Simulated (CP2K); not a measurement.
# GeO (SMILES [O]=[Ge]) at HF/STO-3G

Aim: the vertical ionisation energy of GeO at HF/STO-3G, from 2 runs. 

The calculation is run with CP2K 2026.2.

11 further runs of the same task are left out: 11 that didn't finish.

## (1) The structure to begin with

The species is GeO (2 atoms), meant as a singlet with charge 0. SMILES: `[O]=[Ge]`. The coordinates come from a PBE0-D4/def2-TZVP relaxation.

Bond lengths: O1–Ge2 1.623 Å.

## (2) The energy at HF/STO-3G

The input, gas.inp:

```
&GLOBAL
  PROJECT gas
  RUN_TYPE ENERGY
  PRINT_LEVEL MEDIUM
&END GLOBAL

&FORCE_EVAL
  METHOD QS
  &DFT
    BASIS_SET_FILE_NAME ./sto_3g.basis
    POTENTIAL_FILE_NAME POTENTIAL
    &QS
      METHOD GAPW
      EPS_DEFAULT 1.0E-10
    &END QS
    &MGRID
      CUTOFF 280
      REL_CUTOFF 50
      NGRIDS 4
    &END MGRID
    &POISSON
      PERIODIC NONE
      POISSON_SOLVER MULTIPOLE
    &END POISSON
    &SCF
      SCF_GUESS ATOMIC
      EPS_SCF 1.0E-07
      MAX_SCF 80
      ADDED_MOS 3
      &DIAGONALIZATION
        ALGORITHM STANDARD
      &END DIAGONALIZATION
      &MIXING
        METHOD DIRECT_P_MIXING
        ALPHA 0.4
      &END MIXING
    &END SCF
    &XC
      &XC_FUNCTIONAL NONE
      &END XC_FUNCTIONAL
      &HF
        FRACTION 1
        &SCREENING
          EPS_SCHWARZ 1.0E-10
        &END SCREENING
        &MEMORY
          MAX_MEMORY 1050
        &END MEMORY
      &END HF
    &END XC
    &PRINT
      &MOMENTS
        PERIODIC F
        REFERENCE COM
        MAX_MOMENT 1
      &END MOMENTS
      &MO ON
        ENERGIES T
        OCCUPATION_NUMBERS T
        NDIGITS 6
        &EACH
          QS_SCF 0
        &END EACH
        ADD_LAST NUMERIC
      &END MO
      &LOWDIN ON
      &END LOWDIN
      &HIRSHFELD OFF
      &END HIRSHFELD
    &END PRINT
  &END DFT
  &SUBSYS
    &CELL
      ABC 7 7 8.6
      PERIODIC NONE
    &END CELL
    &COORD
      UNIT bohr
      O      0.0000000     0.0000000    -0.0435393
      Ge     0.0000000     0.0000000     3.0226736
    &END COORD
    &TOPOLOGY
      &CENTER_COORDINATES
      &END CENTER_COORDINATES
    &END TOPOLOGY
    &KIND O
      BASIS_SET STO-3G
      POTENTIAL ALL
      LEBEDEV_GRID 194
      RADIAL_GRID 100
    &END KIND
    &KIND Ge
      BASIS_SET STO-3G
      POTENTIAL ALL
      LEBEDEV_GRID 194
      RADIAL_GRID 100
    &END KIND
  &END SUBSYS
&END FORCE_EVAL
```

Command:

```console
$ OMP_NUM_THREADS=1 cp2k.psmp -i gas.inp -o gas.out
```

What it wrote:

```text
CP2K| version string:                                       CP2K version 2026.2
[...]
 GLOBAL| Method name                                                        CP2K
[...]
 GLOBAL| Run type                                                         ENERGY
[...]
 DFT| Spin restricted Kohn-Sham (RKS) calculation                            RKS
 DFT| Multiplicity                                                             1
[...]
 DFT| Charge                                                                   0
[...]
 QS| Method:                                                                GAPW
[...]
 QS| Density cutoff [a.u.]:                                                140.0
[...]
 QS| Relative density cutoff [a.u.]:                                        25.0
[...]
                             - Atoms:                                          2
[...]
                             - Spherical basis functions:                     23
[...]
 Number of electrons:                                                         40
[...]
     1 P_Mix/Diag. 0.40E+00    0.6     0.57088011     -2125.1570992547 -2.13E+03
[...]
    17 DIIS/Diag.  0.10E-06    0.1     0.00000007     -2125.5517327226 -9.09E-13
  *** SCF run converged in    17 steps ***
[...]
  Overlap energy of the core charge distribution:               0.00002046559142
  Self energy of the core charge distribution:               -607.84542907314869
  Core Hamiltonian energy:                                  -1682.01035793739652
  Hartree energy:                                              68.07846402793845
  Exchange-correlation energy:                                  0.00000000000000
  Hartree-Fock Exchange energy:                               -86.99550249961598
[...]
                     Mulliken Population Analysis
 #  Atom  Element  Kind  Atomic population                           Net charge
       1     O        1          8.424654                             -0.424654
       2     Ge       2         31.575346                              0.424654
 # Total charge                             40.000000                 -0.000000
[...]
  Dipole moment [Debye]
    X=  0.1665735E-08 Y=  0.1665725E-08 Z=  0.1524211E+01  Total=      1.5242105
 ENERGY| Total FORCE_EVAL ( QS ) energy [hartree]          -2125.551732722640281
[...]
```

Wall time 2.8 s (1 thread of Arm Neoverse V1, shared host); peak memory 0.3 GiB.

## (3) The doublet cation at the same level

The input, molecule.xyz:

```xyz
2

O      0.000000     0.000000    -0.023040
Ge     0.000000     0.000000     1.599530
```

The input, job.inp:

```
&FORCE_EVAL
  METHOD QS
  &DFT
    BASIS_SET_FILE_NAME ./sto_3g.basis
    POTENTIAL_FILE_NAME POTENTIAL
    CHARGE 1
    MULTIPLICITY 2
    UKS T
    &QS
      METHOD GAPW
      EPS_DEFAULT 1.0E-10
    &END QS
    &MGRID
      CUTOFF 280
      REL_CUTOFF 50
      NGRIDS 4
    &END MGRID
    &POISSON
      PERIODIC NONE
      POISSON_SOLVER MULTIPOLE
    &END POISSON
    &SCF
      SCF_GUESS ATOMIC
      EPS_SCF 1.0E-07
      MAX_SCF 100
      ADDED_MOS 5
      &DIAGONALIZATION
        ALGORITHM STANDARD
      &END DIAGONALIZATION
      &MIXING
        METHOD DIRECT_P_MIXING
        ALPHA 0.4
      &END MIXING
    &END SCF
    &XC
      &XC_FUNCTIONAL NONE
      &END XC_FUNCTIONAL
      &HF
        FRACTION 1
        &SCREENING
          EPS_SCHWARZ 1.0E-10
        &END SCREENING
        &MEMORY
          MAX_MEMORY 1050
        &END MEMORY
      &END HF
    &END XC
    &PRINT
      &MOMENTS
        PERIODIC F
        REFERENCE COM
        MAX_MOMENT 1
      &END MOMENTS
      &MO ON
        ENERGIES T
        OCCUPATION_NUMBERS T
        NDIGITS 6
        &EACH
          QS_SCF 0
        &END EACH
        ADD_LAST NUMERIC
      &END MO
      &LOWDIN ON
      &END LOWDIN
      &HIRSHFELD OFF
      &END HIRSHFELD
    &END PRINT
  &END DFT
  &SUBSYS
    &CELL
      ABC 7 7 8.6
      PERIODIC NONE
    &END CELL
    &TOPOLOGY
      COORD_FILE_NAME molecule.xyz
      COORD_FILE_FORMAT XYZ
      &CENTER_COORDINATES
      &END CENTER_COORDINATES
    &END TOPOLOGY
    &KIND O
      BASIS_SET STO-3G
      POTENTIAL ALL
      LEBEDEV_GRID 194
      RADIAL_GRID 100
    &END KIND
    &KIND Ge
      BASIS_SET STO-3G
      POTENTIAL ALL
      LEBEDEV_GRID 194
      RADIAL_GRID 100
    &END KIND
  &END SUBSYS
&END FORCE_EVAL

&GLOBAL
  PROJECT job
  RUN_TYPE ENERGY
  PRINT_LEVEL MEDIUM
&END GLOBAL
```

Command:

```console
$ OMP_NUM_THREADS=1 cp2k.psmp -i job.inp > job.out 2>&1
```

What it wrote (excerpt; [...] marks lines left out):

```text
CP2K| version string:                                       CP2K version 2026.2
[...]
 GLOBAL| Method name                                                        CP2K
[...]
 GLOBAL| Run type                                                         ENERGY
[...]
 DFT| Spin unrestricted (spin-polarized) Kohn-Sham calculation               UKS
 DFT| Multiplicity                                                             2
[...]
 DFT| Charge                                                                   1
[...]
 QS| Method:                                                                GAPW
[...]
 QS| Density cutoff [a.u.]:                                                140.0
[...]
 QS| Relative density cutoff [a.u.]:                                        25.0
[...]
                             - Atoms:                                          2
[...]
                             - Spherical basis functions:                     23
[...]
 Number of electrons:                                                         20
[...]
     1 P_Mix/Diag. 0.40E+00    0.7     0.43969495     -2093.0701179496 -2.09E+03
[...]
    27 DIIS/Diag.  0.86E-07    0.2     0.00000007     -2125.3255303172 -4.55E-13
  *** SCF run converged in    27 steps ***
[...]
  Overlap energy of the core charge distribution:               0.00002046558543
  Self energy of the core charge distribution:               -607.84542907314869
  Core Hamiltonian energy:                                  -1682.63602857399633
  Hartree energy:                                              68.91460837233208
  Exchange-correlation energy:                                  0.00000000000000
  Hartree-Fock Exchange energy:                               -86.66345750855048
[...]
  Ideal and single determinant S**2 :                    0.750000       0.815027
[...]
                     Mulliken Population Analysis
 #  Atom  Element  Kind  Atomic population (alpha,beta) Net charge  Spin moment
       1     O        1         4.610130     3.583170    -0.193300     1.026960
       2     Ge       2        15.389870    15.416830     1.193300    -0.026960
 # Total charge and spin       20.000000    19.000000     1.000000     1.000000
[...]
  Dipole moment [Debye]
    X=  0.8025708E-08 Y=  0.8025573E-08 Z=  0.9658455E+00  Total=      0.9658455
 ENERGY| Total FORCE_EVAL ( QS ) energy [hartree]          -2125.325530317232733
[...]
```

It took 5.4 s on 1 thread of Arm Neoverse V1, shared host; peak memory 0.31 GiB.

## (4) Summary of results

Level: HF/STO-3G.

| quantity | value |
| --- | --- |
| singlet GeO: total energy | -2125.55173 Eh |
| singlet GeO: dipole moment | 1.52 D |
| singlet GeO: HOMO energy | -7.62 eV |
| singlet GeO: LUMO energy | 6.34 eV |
| singlet GeO: HOMO–LUMO gap | 13.95 eV |
| doublet cation: total energy | -2125.32553 Eh |
| doublet cation: HOMO energy (highest over α and β) | -18.09 eV |
| doublet cation: LUMO energy (lowest over α and β) | -4.46 eV |
| doublet cation: ⟨S²⟩ | 0.815 |
| vertical ionisation energy (to the doublet cation) | 6.155 eV |

In words: The vertical ionisation energy comes to 6.16 eV (142 kcal/mol). −ε(HOMO) before ionisation, 7.62 eV, is 1.46 eV above this ionisation energy. In a minimal basis such a difference can be off by several eV, whatever the method.
